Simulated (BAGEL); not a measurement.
# HF/3-21G (density fitting with qzvpp-jkfit) run of B2H2F2 (SMILES BB(F)F)

What is the energy change on altering one bond length of B2H2F2 at HF/3-21G (density fitting with qzvpp-jkfit)? 

The calculation is run with BAGEL 1.2.2.

3 further runs of the same task are left out: 1 that didn't finish, 2 set aside as unsound or not needed. Runs told in other sessions of the task aren't counted.

## 1. The system as given

B2H2F2 has 6 atoms, charge 0, and is taken as a singlet. As SMILES, `BB(F)F`. The coordinates come from a GFN2-xTB relaxation.

Bond lengths: B1–B2 1.666 Å, B2–F3 1.327 Å, B2–F4 1.326 Å, B1–H5 1.168 Å, B1–H6 1.168 Å. Angles: B1–B2–F3 124.1°, B1–B2–F4 124.5°, F3–B2–F4 111.4°, B2–B1–H5 121.9°, B2–B1–H6 121.9°, H5–B1–H6 116.2°.

## 2. A single-point energy at HF/3-21G (density fitting with qzvpp-jkfit)

input.json reads:

```json
{ "bagel": [

{
  "title": "molecule",
  "basis": "3-21g",
  "df_basis": "qzvpp-jkfit",
  "angstrom": true,
  "geometry": [
    { "atom": "B", "xyz": [   -0.384060,    0.723310,   -0.312960 ] },
    { "atom": "B", "xyz": [    0.345050,   -0.650110,    0.286370 ] },
    { "atom": "F", "xyz": [    0.646000,   -1.713150,   -0.448520 ] },
    { "atom": "F", "xyz": [    0.700630,   -0.821130,    1.551970 ] },
    { "atom": "H", "xyz": [   -1.545580,    0.840870,   -0.348270 ] },
    { "atom": "H", "xyz": [    0.237960,    1.620200,   -0.728600 ] }
  ]
},
{
  "title": "hf"
},
{
  "title": "print",
  "file": "orbitals.molden",
  "orbitals": true
}

]}
```

The run is started by

```sh
$ BAGEL_NUM_THREADS=1 BAGEL input.json > input.out
```

The log of the run:

```text
* using 1 threads per process

  ===============================================================
  ===============================================================

  *** Geometry ***

  { "atom" : "B", "xyz" : [     -0.725768,      1.366858,     -0.591409 ] },
  { "atom" : "B", "xyz" : [      0.652050,     -1.228530,      0.541161 ] },
  { "atom" : "F", "xyz" : [      1.220763,     -3.237384,     -0.847580 ] },
  { "atom" : "F", "xyz" : [      1.323999,     -1.551711,      2.932798 ] },
  { "atom" : "H", "xyz" : [     -2.920723,      1.589014,     -0.658135 ] },
  { "atom" : "H", "xyz" : [      0.449679,      3.061734,     -1.376854 ] },

  Number of auxiliary basis functions:      340

  Since a DF basis is specified, we compute 2- and 3-index integrals:
    o Being stored without compression. Storage requirement is 0.004 GB

  Number of basis functions:       40
  Number of electrons      :       30

    * METHOD: MOLECULE                             0.07

  *** RHF ***

  === Nuclear Repulsion ===
    93.9485277830

      * DIIS with orbital gradients will be used.

  === RHF iteration (3-21g) ===
      0       -248.01587146          0.03384581           0.01
      1       -248.12030930          0.01951138           0.01
      2       -248.15605340          0.00174512           0.01
      3       -248.15676047          0.00017772           0.01
      4       -248.15677011          0.00004120           0.01
      5       -248.15677068          0.00000996           0.01
      6       -248.15677071          0.00000218           0.01
      7       -248.15677071          0.00000089           0.01
      8       -248.15677071          0.00000020           0.01
      9       -248.15677071          0.00000006           0.01
     10       -248.15677071          0.00000002           0.01
     11       -248.15677071          0.00000001           0.01
    * SCF iteration converged.

    * Permanent dipole moment:
           (    0.338873,    -0.637804,     0.270728) a.u.

    * METHOD: HF                                   0.19

    * METHOD: PRINT                                0.00

  ===============================================================
```

It took 0.44 s on 1 thread of Arm Neoverse V2, shared host.

## 3. The distorted shape at the same level

calc.json reads:

```json
{ "bagel" : [

{
  "title" : "molecule",
  "basis" : "3-21g",
  "df_basis" : "qzvpp-jkfit",
  "angstrom" : true,
  "geometry" : [
    { "atom" : "B", "xyz" : [   -0.967338,    1.822027,   -0.792416 ] },
    { "atom" : "B", "xyz" : [    0.345050,   -0.650110,    0.286370 ] },
    { "atom" : "F", "xyz" : [    0.646000,   -1.713150,   -0.448520 ] },
    { "atom" : "F", "xyz" : [    0.700630,   -0.821130,    1.551970 ] },
    { "atom" : "H", "xyz" : [   -2.128858,    1.939587,   -0.827726 ] },
    { "atom" : "H", "xyz" : [   -0.345318,    2.718917,   -1.208056 ] }
  ]
},
{
  "title" : "hf"
},
{
  "title" : "print",
  "file" : "orbitals.molden",
  "orbitals" : true
}

]}
```

The run is started by

```sh
$ BAGEL_NUM_THREADS=1 BAGEL calc.json > calc.out
```

The log of the run:

```text
* using 1 threads per process

  ===============================================================
  ===============================================================

  *** Geometry ***

  { "atom" : "B", "xyz" : [     -1.828004,      3.443132,     -1.497449 ] },
  { "atom" : "B", "xyz" : [      0.652050,     -1.228530,      0.541161 ] },
  { "atom" : "F", "xyz" : [      1.220763,     -3.237384,     -0.847580 ] },
  { "atom" : "F", "xyz" : [      1.323999,     -1.551711,      2.932798 ] },
  { "atom" : "H", "xyz" : [     -4.022959,      3.665288,     -1.564175 ] },
  { "atom" : "H", "xyz" : [     -0.652556,      5.138008,     -2.282895 ] },

  Number of auxiliary basis functions:      340

  Since a DF basis is specified, we compute 2- and 3-index integrals:
    o Being stored without compression. Storage requirement is 0.004 GB

  Number of basis functions:       40
  Number of electrons      :       30

    * METHOD: MOLECULE                             0.07

  *** RHF ***

  === Nuclear Repulsion ===
    82.4247520678

      * DIIS with orbital gradients will be used.

  === RHF iteration (3-21g) ===
      0       -247.82913498          0.03520688           0.01
      1       -247.95611627          0.02050849           0.01
      2       -247.99757547          0.00238810           0.01
      3       -247.99919350          0.00043686           0.01
      4       -247.99924640          0.00014358           0.01
      5       -247.99925145          0.00002379           0.01
      6       -247.99925164          0.00000525           0.01
      7       -247.99925164          0.00000110           0.01
      8       -247.99925164          0.00000043           0.01
      9       -247.99925164          0.00000012           0.01
     10       -247.99925164          0.00000005           0.01
     11       -247.99925164          0.00000002           0.01
     12       -247.99925164          0.00000000           0.01
    * SCF iteration converged.

    * Permanent dipole moment:
           (    0.468066,    -0.881400,     0.379100) a.u.

    * METHOD: HF                                   0.21

    * METHOD: PRINT                                0.00

  ===============================================================
```

It took 0.44 s on 1 thread of Arm Neoverse V2, shared host.

## 4. Outcome

Level: HF/3-21G (density fitting with qzvpp-jkfit).

| quantity | value |
| --- | --- |
| first shape: total energy | -248.15677 Eh |
| first shape: dipole moment | 1.96 D |
| first shape: HOMO energy | -13.31 eV |
| first shape: LUMO energy | 1.34 eV |
| first shape: HOMO–LUMO gap | 14.65 eV |
| distorted shape: total energy | -247.99925 Eh |
| distorted shape: dipole moment | 2.71 D |
| distorted shape: HOMO energy | -8.99 eV |
| distorted shape: LUMO energy | 1.29 eV |
| distorted shape: HOMO–LUMO gap | 10.28 eV |
| energy change with the B1–B2 bond stretched from 1.666 to 3.000 Å | 4.286 eV |

What this shows: With the B1–B2 bond stretched from 1.666 to 3.000 Å the energy rises by 4.29 eV (99 kcal/mol). The first shape isn't relaxed at this level, so the change isn't measured from a minimum. A restricted reference can't describe the breaking bond well at this length.
